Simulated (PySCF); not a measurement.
**C2H10AlNO: core binding energies at several levels of theory**

How much do the core binding energies of C2H10AlNO (`CC[O][AlH2-][NH3+]`) depend on the level of theory, and what does each level cost?

Programs: PySCF 2.14.0, with density-fitted response routines of our own. Each step states its level of theory. These are calculated values for one molecule in the gas phase, unless marked as measured. Atoms are numbered from 0 throughout.

### 1 The starting structure

15 atoms, charge 0, multiplicity 1; geometry from: GFN2-xTB. The atoms were then displaced at random by about 0.01 Å, so the start is not that level's minimum.

Bonds of the start (Å): C0–C1 1.54, C1–O2 1.40, O2–Al3 1.62, Al3–N4 2.12, C0–H5 1.11, C0–H6 1.07, C0–H7 1.09, C1–H8 1.12, C1–H9 1.10, Al3–H10 1.57, Al3–H11 1.55, N4–H12 1.00, N4–H13 1.03, N4–H14 1.01.

### 2 Geometry optimisation at PBE0-D3(BJ)/def2-SVP

Job settings and geometry (Å):

```
{"job": {"xc": "PBE0", "basis": "def2-SVP", "d3": "d3bj", "grid": 1, "shake": 0.01, "kind": "geom"}, "charge": 0, "multiplicity": 1}
C      2.362020    -0.534970    -0.636880
C      1.420140    -0.502590     0.575930
O      0.253520     0.240230     0.333580
Al    -0.967540     1.226410    -0.057800
N     -2.602420    -0.119870     0.072880
H      2.626190     0.513660    -0.892120
H      3.242920    -1.099180    -0.436870
H      1.831290    -0.929200    -1.497700
H      1.959600    -0.063700     1.454530
H      1.143100    -1.532950     0.844920
H     -1.467640     2.221640     1.048530
H     -1.163500     1.586620    -1.548560
H     -2.528590    -0.827520    -0.632580
H     -2.638580    -0.550460     1.006790
H     -3.485840     0.354500    -0.066400
```

Command:

```bash
OMP_NUM_THREADS=1 python probes_run.py task.json out
```

The driver reads the jobs from task.json and runs them one after another.

Output:

```text
step   0  E = -454.10145480  max force = 0.062662
step   1  E = -454.11104400  max force = 0.016053
step   2  E = -454.11168739  max force = 0.003872
step   3  E = -454.11197784  max force = 0.005059
step   4  E = -454.11238187  max force = 0.008842
step   5  E = -454.11289365  max force = 0.010913
step   6  E = -454.11325265  max force = 0.007405
step   7  E = -454.11350463  max force = 0.001111
step   8  E = -454.11353556  max force = 0.001381
step   9  E = -454.11358154  max force = 0.001526
step  10  E = -454.11365330  max force = 0.002090
step  11  E = -454.11373699  max force = 0.002235
step  12  E = -454.11382792  max force = 0.001230
step  13  E = -454.11388252  max force = 0.000424
step  14  E = -454.11391743  max force = 0.000720
step  15  E = -454.11395383  max force = 0.001062
step  16  E = -454.11398218  max force = 0.000810
step  17  E = -454.11399416  max force = 0.000290
optimisation converged
```

Run time: 88 s. Hardware: 1 thread of Arm Neoverse V2, shared host; peak memory 0.51 GiB.

Relaxation path:

| step | energy from step 0 (eV) | largest force component (eV/Å) |
| --- | --- | --- |
| 0 | 0.0000 | 3.2222 |
| 1 | -0.2609 | 0.8255 |
| 2 | -0.2784 | 0.1991 |
| 3 | -0.2863 | 0.2601 |
| 4 | -0.2973 | 0.4547 |
| 5 | -0.3113 | 0.5612 |
| 6 | -0.3210 | 0.3808 |
| 7 | -0.3279 | 0.0571 |
| 8 | -0.3287 | 0.0710 |
| 9 | -0.3300 | 0.0785 |
| 10 | -0.3319 | 0.1075 |
| 11 | -0.3342 | 0.1149 |
| 12 | -0.3367 | 0.0632 |
| 13 | -0.3382 | 0.0218 |
| 14 | -0.3391 | 0.0370 |
| 15 | -0.3401 | 0.0546 |
| 16 | -0.3409 | 0.0417 |
| 17 | -0.3412 | 0.0149 |

Distances of close pairs at the start and the end, largest changes first:

```
   bond  before (Å)  after (Å)  change (Å)
 O2–Al3       1.618      1.742      +0.125
 Al3–N4       2.122      2.047      -0.075
Al3–H11       1.546      1.604      +0.058
Al3–H10       1.570      1.607      +0.037
  C0–H6       1.065      1.102      +0.037
 N4–H12       1.002      1.021      +0.019
  C1–O2       1.404      1.386      -0.019
  C0–C1       1.536      1.519      -0.017
```

The final coordinates are the input of the step that follows.

```
                         at the end point                value
  point group (found at 0.08 Å tolerance)                   C1
rotational constants (GHz, main isotopes)  8.845, 1.757, 1.611
                        dipole moment (D)                 4.80
```

### 3 X-ray photoelectron lines: SCAN, X2C

Job settings and geometry (Å):

```
{"job": {"kind": "xps"}, "charge": 0, "multiplicity": 1}
C      2.288519    -0.312315    -0.711119
C      1.404030    -0.580656     0.494606
O      0.057523    -0.389218     0.230058
Al    -0.949917     0.988160    -0.120970
N     -2.657573    -0.077502     0.252231
H      2.193573     0.734454    -1.044276
H      3.349339    -0.499906    -0.480060
H      1.996865    -0.958023    -1.554017
H      1.743649     0.056169     1.339403
H      1.561686    -1.626224     0.825927
H     -1.014529     2.136407     1.000902
H     -1.164916     1.398490    -1.657026
H     -2.842950    -0.732438    -0.508710
H     -2.475999    -0.634090     1.089647
H     -3.501191     0.474916     0.407003
```

Level: delta-SCF UKS SCAN, pcX-2 on the ionised atom, pcseg-1 elsewhere, spin-free X2C.

Output:

```text
ground state, core basis on atom 0 (C), 155 functions
  cycle   1  E = -454.92089311  |g| = 7.99e-01
  cycle   2  E = -454.43341335  |g| = 1.70e+00
  cycle   3  E = -455.04887980  |g| = 2.28e-01
  cycle   4  E = -455.05909294  |g| = 9.33e-02
  cycle   5  E = -455.06100718  |g| = 1.60e-02
  cycle   6  E = -455.06108440  |g| = 4.69e-03
  cycle   7  E = -455.06108387  |g| = 1.55e-03
  cycle   8  E = -455.06108489  |g| = 2.83e-04
  E(ground) = -455.10361185 Eh
hole in C 1s of atom 0
  cycle   1  E = -443.84313903  |g| = 1.50e+00
  cycle   2  E = -443.20647072  |g| = 1.80e+00
  cycle   3  E = -444.34327009  |g| = 3.80e-01
  cycle   4  E = -444.36477686  |g| = 3.02e-01
  cycle   5  E = -444.39890606  |g| = 4.70e-02
  cycle   6  E = -444.39966212  |g| = 8.77e-03
  cycle   7  E = -444.39968513  |g| = 6.64e-03
  cycle   8  E = -444.39970874  |g| = 1.49e-03
  cycle   9  E = -444.39971112  |g| = 8.99e-04
  cycle  10  E = -444.39971152  |g| = 4.59e-04
  E(ion) = -444.44207258 Eh   <S^2> = 0.7679   hole on atom = 1.000   binding energy = 290.115 eV
ground state, core basis on atom 1 (C), 155 functions
  cycle   1  E = -455.06379486  |g| = 5.81e-02
  cycle   2  E = -455.06374888  |g| = 2.24e-02
  cycle   3  E = -455.06376081  |g| = 2.19e-02
  cycle   4  E = -455.06387031  |g| = 4.71e-03
  cycle   5  E = -455.06387819  |g| = 4.69e-04
  E(ground) = -455.10571147 Eh
hole in C 1s of atom 1
  cycle   1  E = -443.79427579  |g| = 1.50e+00
  cycle   2  E = -440.96743137  |g| = 2.50e+00
  cycle   3  E = -443.97624335  |g| = 8.98e-01
  cycle   4  E = -444.26333447  |g| = 4.84e-01
  cycle   5  E = -444.34660881  |g| = 1.11e-01
  cycle   6  E = -444.35094922  |g| = 2.07e-02
  cycle   7  E = -444.35115163  |g| = 8.05e-03
  cycle   8  E = -444.35118708  |g| = 3.50e-03
  cycle   9  E = -444.35119543  |g| = 1.39e-03
  cycle  10  E = -444.35119725  |g| = 6.91e-04
  cycle  11  E = -444.35119648  |g| = 3.43e-04
  E(ion) = -444.39269311 Eh   <S^2> = 0.7715   hole on atom = 1.000   binding energy = 291.516 eV
ground state, core basis on atom 2 (O), 155 functions
  cycle   1  E = -455.09312251  |g| = 9.94e-02
  cycle   2  E = -455.09226475  |g| = 8.15e-02
  cycle   3  E = -455.09279992  |g| = 6.14e-02
  cycle   4  E = -455.09344473  |g| = 4.21e-03
  cycle   5  E = -455.09344992  |g| = 8.37e-04
  cycle   6  E = -455.09345004  |g| = 9.88e-05
  E(ground) = -455.13317293 Eh
hole in O 1s of atom 2
  cycle   1  E = -434.54743840  |g| = 2.23e+00
  cycle   2  E = -434.07303127  |g| = 2.22e+00
  cycle   3  E = -435.33277934  |g| = 3.97e-01
  cycle   4  E = -435.37500644  |g| = 1.09e-01
  cycle   5  E = -435.38007942  |g| = 4.18e-02
  cycle   6  E = -435.38092343  |g| = 7.20e-03
  cycle   7  E = -435.38094746  |g| = 2.13e-03
  cycle   8  E = -435.38094982  |g| = 1.19e-03
  cycle   9  E = -435.38095039  |g| = 3.17e-04
  E(ion) = -435.42147957 Eh   <S^2> = 0.7616   hole on atom = 1.000   binding energy = 536.382 eV
ground state, core basis on atom 3 (Al), 166 functions
  cycle   1  E = -455.13447735  |g| = 2.47e-01
  cycle   2  E = -455.13342227  |g| = 1.04e-01
  cycle   3  E = -455.13206225  |g| = 1.29e-01
  cycle   4  E = -455.13517088  |g| = 1.51e-02
  cycle   5  E = -455.13520369  |g| = 9.35e-04
  cycle   6  E = -455.13520352  |g| = 3.75e-04
  E(ground) = -455.14145493 Eh
hole in Al 1s of atom 3
  cycle   1  E = -396.59282753  |g| = 3.97e+00
  cycle   2  E = -396.97241906  |g| = 1.90e+00
  cycle   3  E = -397.43482607  |g| = 5.72e-01
  cycle   4  E = -397.51242989  |g| = 4.41e-01
  cycle   5  E = -397.58515447  |g| = 1.15e-01
  cycle   6  E = -397.59119394  |g| = 2.62e-02
  cycle   7  E = -397.59140683  |g| = 1.36e-02
  cycle   8  E = -397.59149876  |g| = 2.16e-03
  cycle   9  E = -397.59150020  |g| = 1.16e-03
  cycle  10  E = -397.59150177  |g| = 1.69e-04
  E(ion) = -397.60087704 Eh   <S^2> = 0.7518   hole on atom = 1.000   binding energy = 1565.759 eV
hole in Al 2p of atom 3
  cycle   1  E = -451.93188003  |g| = 1.07e+00
  cycle   2  E = -451.97861428  |g| = 8.51e-01
  cycle   3  E = -452.18092145  |g| = 2.42e-01
  cycle   4  E = -452.20030327  |g| = 1.35e-01
  cycle   5  E = -452.20657641  |g| = 3.90e-02
  cycle   6  E = -452.20725026  |g| = 1.21e-02
  cycle   7  E = -452.20731043  |g| = 4.09e-03
  cycle   8  E = -452.20731848  |g| = 7.97e-04
  cycle   9  E = -452.20732003  |g| = 4.20e-04
  E(ion) = -452.22088022 Eh   <S^2> = 0.7518   hole on atom = 1.003   binding energy = 79.473 eV
  2p3/2 = 79.140 eV   2p1/2 = 79.621 eV
ground state, core basis on atom 4 (N), 155 functions
  cycle   1  E = -455.07373317  |g| = 7.31e-02
  cycle   2  E = -455.07375167  |g| = 1.41e-02
  cycle   3  E = -455.07369588  |g| = 2.25e-02
  cycle   4  E = -455.07379178  |g| = 2.46e-03
  cycle   5  E = -455.07379035  |g| = 3.76e-04
  E(ground) = -455.11462196 Eh
hole in N 1s of atom 4
  cycle   1  E = -439.41815410  |g| = 1.85e+00
  cycle   2  E = -432.16739944  |g| = 3.41e+00
  cycle   3  E = -439.68999000  |g| = 8.81e-01
  cycle   4  E = -439.91350855  |g| = 6.57e-01
  cycle   5  E = -440.07535340  |g| = 1.99e-01
  cycle   6  E = -440.08982579  |g| = 7.18e-02
  cycle   7  E = -440.09222494  |g| = 1.09e-02
  cycle   8  E = -440.09229135  |g| = 2.89e-03
  cycle   9  E = -440.09229503  |g| = 1.08e-03
  cycle  10  E = -440.09229551  |g| = 4.11e-04
  E(ion) = -440.13278862 Eh   <S^2> = 0.7644   hole on atom = 1.000   binding energy = 407.676 eV
```

Run time: 36 s. Hardware: 1 thread of Arm Neoverse V2, shared host; peak memory 0.63 GiB.

The holes in one table. −ε is the ground-state orbital energy:

```
       hole  stands for                       environment  ΔSCF (eV; 2p as the shell's mean)  −ε (eV)   ⟨S²⟩
  C1s on C0          C0                     methyl carbon                             290.12    272.9  0.768
  C1s on C1          C1               sp3 CH2 bonded to O                             291.52    274.3  0.771
  O1s on O2          O2            oxygen bonded to C, Al                             536.38    515.1  0.762
Al1s on Al3         Al3     aluminium bonded to N, O, 2 H                            1565.76   1516.9  0.752
Al2p on Al3         Al3     aluminium bonded to N, O, 2 H                              79.30     69.5  0.752
  N1s on N4          N4  donor nitrogen of a Lewis adduct                             407.68    387.9  0.764
```

With the spin-orbit splitting: Al3 2p3/2 79.14, 2p1/2 79.62 eV. The table gives each 2p level as the mean over the whole 2p shell (two parts 2p3/2, one part 2p1/2), which differs a little from the single hole in the log.

### 4 Core holes by ΔSCF: B3LYP, X2C

The job, as its differences from that of step 3:

```diff
@@ -1,2 +1,2 @@
-{"job": {"kind": "xps"}, "charge": 0, "multiplicity": 1}
+{"job": {"kind": "xps", "xc": "B3LYP"}, "charge": 0, "multiplicity": 1}
 C      2.288519    -0.312315    -0.711119
```

Method: delta-SCF UKS B3LYP, pcX-2 on the ionised atom, pcseg-1 elsewhere, spin-free X2C.

Output:

```text
ground state, core basis on atom 0 (C), 155 functions
  cycle   1  E = -455.07926745  |g| = 7.96e-01
  cycle   2  E = -454.73584091  |g| = 1.52e+00
  cycle   3  E = -455.20631519  |g| = 1.56e-01
  cycle   4  E = -455.21064698  |g| = 7.27e-02
  cycle   5  E = -455.21180139  |g| = 1.05e-02
  cycle   6  E = -455.21182656  |g| = 3.79e-03
  cycle   7  E = -455.21183085  |g| = 5.33e-04
  cycle   8  E = -455.21182988  |g| = 1.47e-04
  E(ground) = -455.21157830 Eh
hole in C 1s of atom 0
  cycle   1  E = -443.99738571  |g| = 1.51e+00
  cycle   2  E = -443.54301036  |g| = 1.69e+00
  cycle   3  E = -444.51212958  |g| = 2.95e-01
  cycle   4  E = -444.53042475  |g| = 2.06e-01
  cycle   5  E = -444.54588622  |g| = 2.42e-02
  cycle   6  E = -444.54612651  |g| = 3.30e-03
  cycle   7  E = -444.54613315  |g| = 2.14e-03
  cycle   8  E = -444.54613579  |g| = 8.47e-04
  cycle   9  E = -444.54613719  |g| = 2.68e-04
  E(ion) = -444.54580768 Eh   <S^2> = 0.7599   hole on atom = 1.000   binding energy = 290.230 eV
ground state, core basis on atom 1 (C), 155 functions
  cycle   1  E = -455.21363711  |g| = 4.37e-02
  cycle   2  E = -455.21360140  |g| = 2.25e-02
  cycle   3  E = -455.21364615  |g| = 1.70e-02
  cycle   4  E = -455.21370137  |g| = 3.45e-03
  cycle   5  E = -455.21370385  |g| = 2.26e-04
  E(ground) = -455.21357264 Eh
hole in C 1s of atom 1
  cycle   1  E = -443.94836237  |g| = 1.51e+00
  cycle   2  E = -443.02870295  |g| = 1.99e+00
  cycle   3  E = -444.45739754  |g| = 3.06e-01
  cycle   4  E = -444.49593756  |g| = 8.27e-02
  cycle   5  E = -444.49755387  |g| = 5.77e-02
  cycle   6  E = -444.49878234  |g| = 6.74e-03
  cycle   7  E = -444.49880790  |g| = 2.83e-03
  cycle   8  E = -444.49881416  |g| = 1.67e-03
  cycle   9  E = -444.49881574  |g| = 4.27e-04
  E(ion) = -444.49850924 Eh   <S^2> = 0.7609   hole on atom = 1.000   binding energy = 291.572 eV
ground state, core basis on atom 2 (O), 155 functions
  cycle   1  E = -455.24202619  |g| = 6.91e-02
  cycle   2  E = -455.24175795  |g| = 5.02e-02
  cycle   3  E = -455.24196131  |g| = 3.67e-02
  cycle   4  E = -455.24218392  |g| = 2.58e-03
  cycle   5  E = -455.24218568  |g| = 5.03e-04
  cycle   6  E = -455.24218572  |g| = 5.46e-05
  E(ground) = -455.24219409 Eh
hole in O 1s of atom 2
  cycle   1  E = -434.71283655  |g| = 2.24e+00
  cycle   2  E = -434.35600878  |g| = 2.18e+00
  cycle   3  E = -435.51175681  |g| = 3.07e-01
  cycle   4  E = -435.53686344  |g| = 7.27e-02
  cycle   5  E = -435.53895166  |g| = 2.57e-02
  cycle   6  E = -435.53926672  |g| = 3.06e-03
  cycle   7  E = -435.53927071  |g| = 1.37e-03
  cycle   8  E = -435.53927163  |g| = 5.40e-04
  cycle   9  E = -435.53927203  |g| = 1.17e-04
  E(ion) = -435.53906623 Eh   <S^2> = 0.7568   hole on atom = 1.000   binding energy = 536.149 eV
ground state, core basis on atom 3 (Al), 166 functions
  cycle   1  E = -455.25871486  |g| = 1.42e-01
  cycle   2  E = -455.25859414  |g| = 5.76e-02
  cycle   3  E = -455.25852165  |g| = 5.52e-02
  cycle   4  E = -455.25905391  |g| = 1.05e-02
  cycle   5  E = -455.25907030  |g| = 6.07e-04
  cycle   6  E = -455.25907048  |g| = 1.58e-04
  E(ground) = -455.25895807 Eh
hole in Al 1s of atom 3
  cycle   1  E = -396.74463441  |g| = 4.02e+00
  cycle   2  E = -397.23582008  |g| = 1.83e+00
  cycle   3  E = -397.66541374  |g| = 4.64e-01
  cycle   4  E = -397.70802294  |g| = 3.52e-01
  cycle   5  E = -397.75528484  |g| = 6.87e-02
  cycle   6  E = -397.75741451  |g| = 1.46e-02
  cycle   7  E = -397.75749371  |g| = 5.39e-03
  cycle   8  E = -397.75750772  |g| = 8.33e-04
  cycle   9  E = -397.75750694  |g| = 2.91e-04
  E(ion) = -397.75742714 Eh   <S^2> = 0.7517   hole on atom = 1.000   binding energy = 1564.696 eV
hole in Al 2p of atom 3
  cycle   1  E = -452.06308316  |g| = 1.08e+00
  cycle   2  E = -452.16230176  |g| = 7.78e-01
  cycle   3  E = -452.32450187  |g| = 1.67e-01
  cycle   4  E = -452.33247990  |g| = 1.01e-01
  cycle   5  E = -452.33622524  |g| = 2.18e-02
  cycle   6  E = -452.33643918  |g| = 5.40e-03
  cycle   7  E = -452.33645267  |g| = 7.74e-04
  cycle   8  E = -452.33645308  |g| = 3.97e-04
  E(ion) = -452.33637236 Eh   <S^2> = 0.7514   hole on atom = 1.003   binding energy = 79.528 eV
  2p3/2 = 79.299 eV   2p1/2 = 79.732 eV
ground state, core basis on atom 4 (N), 155 functions
  cycle   1  E = -455.22286045  |g| = 5.54e-02
  cycle   2  E = -455.22282289  |g| = 2.77e-02
  cycle   3  E = -455.22288246  |g| = 2.22e-02
  cycle   4  E = -455.22297486  |g| = 2.39e-03
  cycle   5  E = -455.22297722  |g| = 8.37e-04
  cycle   6  E = -455.22297712  |g| = 7.64e-05
  E(ground) = -455.22274341 Eh
hole in N 1s of atom 4
  cycle   1  E = -439.57507434  |g| = 1.86e+00
  cycle   2  E = -435.24050315  |g| = 2.95e+00
  cycle   3  E = -439.86572409  |g| = 8.75e-01
  cycle   4  E = -440.15211303  |g| = 4.74e-01
  cycle   5  E = -440.23402927  |g| = 1.47e-01
  cycle   6  E = -440.24129825  |g| = 5.39e-02
  cycle   7  E = -440.24257200  |g| = 7.98e-03
  cycle   8  E = -440.24260353  |g| = 1.46e-03
  cycle   9  E = -440.24260464  |g| = 5.90e-04
  cycle  10  E = -440.24260506  |g| = 1.68e-04
  E(ion) = -440.24247204 Eh   <S^2> = 0.7586   hole on atom = 1.000   binding energy = 407.634 eV
```

It took 42 s on 1 thread of Arm Neoverse V2, shared host; peak memory 0.64 GiB.

The holes in one table. −ε is the ground-state orbital energy:

```
       hole  stands for                       environment  ΔSCF (eV; 2p as the shell's mean)  −ε (eV)   ⟨S²⟩
  C1s on C0          C0                     methyl carbon                             290.23    276.2  0.760
  C1s on C1          C1               sp3 CH2 bonded to O                             291.57    277.6  0.761
  O1s on O2          O2            oxygen bonded to C, Al                             536.15    519.2  0.757
Al1s on Al3         Al3     aluminium bonded to N, O, 2 H                            1564.70   1526.1  0.752
Al2p on Al3         Al3     aluminium bonded to N, O, 2 H                              79.44     71.6  0.751
  N1s on N4          N4  donor nitrogen of a Lewis adduct                             407.63    391.7  0.759
```

With the spin-orbit splitting: Al3 2p3/2 79.30, 2p1/2 79.73 eV. The table gives each 2p level as the mean over the whole 2p shell (two parts 2p3/2, one part 2p1/2), which differs a little from the single hole in the log.

[end of part 1 of 4]
